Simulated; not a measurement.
# CH4BrSn: atomisation energy from a Python script

How much energy holds CH4BrSn together? Aim: an atomisation energy, for CH4BrSn, run from a script. SMILES: [CH3][SnH][Br].

All numbers are computed with an electronic-structure code, driven from Python. Level of theory: CAM-B3LYP/x2c-TZVPPall.

## Step 1: The structure

Bond lengths: C1–Sn2 2.078 Å, Sn2–Br3 2.497 Å, C1–H4 1.160 Å, C1–H5 1.121 Å, C1–H6 1.151 Å, Sn2–H7 1.773 Å. Angles: C1–Sn2–Br3 108.5°, C1–Sn2–H7 109.6°, Br3–Sn2–H7 109.3°, Sn2–C1–H4 110.3°, Sn2–C1–H5 112.4°, Sn2–C1–H6 112.5°, H4–C1–H5 110.6°, H4–C1–H6 105.8°, H5–C1–H6 105.1°.

No structure file is read: the coordinates are typed or built in the script.

## Step 2: The script

Contents of ch4brsn.py:

```python
"""Atomisation energy of CH4BrSn at the given geometry."""

from collections import Counter

import dft as az


def energy(molecule, charge=0, unpaired=0):
    calc = molecule.calculation().basis(gaussian="x2c-TZVPPall").functional("cam_b3lyp")
    if charge:
        calc = calc.charge(charge)
    if unpaired:
        calc = calc.spin("collinear", total=unpaired)
    report = calc.run(threads=1, pin="off").report
    if report["published_state_doubts"]:
        print("  doubts:", report["published_state_doubts"])
    return report["free_energy_ev"]

geometry = (
    az.Crystal.molecule()
    .atom("C", (-0.7683, 0.5235, -0.1692))
    .atom("Sn", (0.5934, -1.0448, -0.2272))
    .atom("Br", (1.3479, -1.5236, 2.1044))
    .atom("H", (-0.2597, 1.4821, 0.2421))
    .atom("H", (-1.6821, 0.2735, 0.4302))
    .atom("H", (-1.1629, 0.8018, -1.2137))
    .atom("H", (1.9928, -0.5805, -1.2123))
)

# unpaired electrons of the ground-state atoms
unpaired = {"C": 2, "Sn": 2, "Br": 1, "H": 1}
counts = Counter(site.symbol for site in geometry.cartesian_sites)
atom_energy = {s: energy(az.Crystal.molecule().atom(s, (0, 0, 0)), 0, unpaired[s]) for s in counts}
whole = energy(geometry, 0, 1)
for s, e in atom_energy.items():
    print(f"{s:2s} x{counts[s]}  {e:14.5f} eV")
print(f"CH4BrSn: {whole:.5f} eV")
split = sum(counts[s] * e for s, e in atom_energy.items()) - whole
print(f"atomisation energy (no zero-point term): {96.485332 * split:.1f} kJ/mol, {split / sum(counts.values()):.3f} eV an atom")
```

## Step 3: What the engine is handed

The package turns the script's settings into the engine's input (first run):

```yaml
crystal:
  periodic: [false, false, false]
  atoms:
    - { symbol: C, position_ang: [0.0, 0.0, 0.0] }
basis:
  gaussian:
    orbitals: x2c-TZVPPall
hamiltonian:
  xc: cam_b3lyp
magnetization:
  spin_polarized: true
  initial_magnetization: 2.0
```

## Step 4: Launch

Launch:

```
$ python ch4brsn.py
```

Standard output:

```text
C  x1     -1030.01868 eV
Sn x1   -168082.88112 eV
Br x1    -70923.27666 eV
H  x4       -13.57353 eV
CH4BrSn: -240111.38372 eV
atomisation energy (no zero-point term): 2017.8 kJ/mol, 2.988 eV an atom
```

Run time: 28 s. Hardware: 1 thread of Arm Neoverse V1, shared host; peak memory 0.97 GiB.

## Step 5: Inputs of later runs

The engine's inputs for some of the other runs:

Run 2, against run 1:

```diff
@@ -4 +4 @@
-    - { symbol: C, position_ang: [0.0, 0.0, 0.0] }
+    - { symbol: Sn, position_ang: [0.0, 0.0, 0.0] }
```

Run 3, against run 1:

```diff
@@ -4 +4 @@
-    - { symbol: C, position_ang: [0.0, 0.0, 0.0] }
+    - { symbol: Br, position_ang: [0.0, 0.0, 0.0] }
@@ -12 +12 @@
-  initial_magnetization: 2.0
+  initial_magnetization: 1.0
```

Run 4, against run 1:

```diff
@@ -4 +4 @@
-    - { symbol: C, position_ang: [0.0, 0.0, 0.0] }
+    - { symbol: H, position_ang: [0.0, 0.0, 0.0] }
@@ -12 +12 @@
-  initial_magnetization: 2.0
+  initial_magnetization: 1.0
```

Lines on the test bed's own set-up are left out of the output.

## Step 6: The runs side by side

From the records of these 5 runs:

```tsv
run	system	unpaired or total moment	energy (eV)	<S²>	SCF cycles	CPU time (s)
1	C	2	-1030.0187	2.00	12	0.22
2	Sn	2	-168082.8811	2.00	12	1.6
3	Br	1	-70923.2767	0.75	13	0.91
4	H	1	-13.5735	0.75	9	0.1
5	CH4BrSn	1	-240111.3837	0.75	21	25
```

Totals carry meaning only in balanced differences at one level of theory.

## Step 7: Outcome

| quantity | value |
| --- | --- |
| atomisation energy, no zero point | 2017.8 kJ/mol |
| runs compared | 5 |

What this shows: Zero-point motion and spin-orbit terms of the atoms are left out, and both would lower it. 2017.8 kJ/mol from the electronic energies, without the zero-point term. The geometry is a force-field or estimated start, not a minimum of this method, and the basis set is short of its limit. All parts are taken at fixed geometry, without zero-point energy. The species is open-shell (spin multiplicity 2). The spin-orbit lowering of heavy atoms is left out.
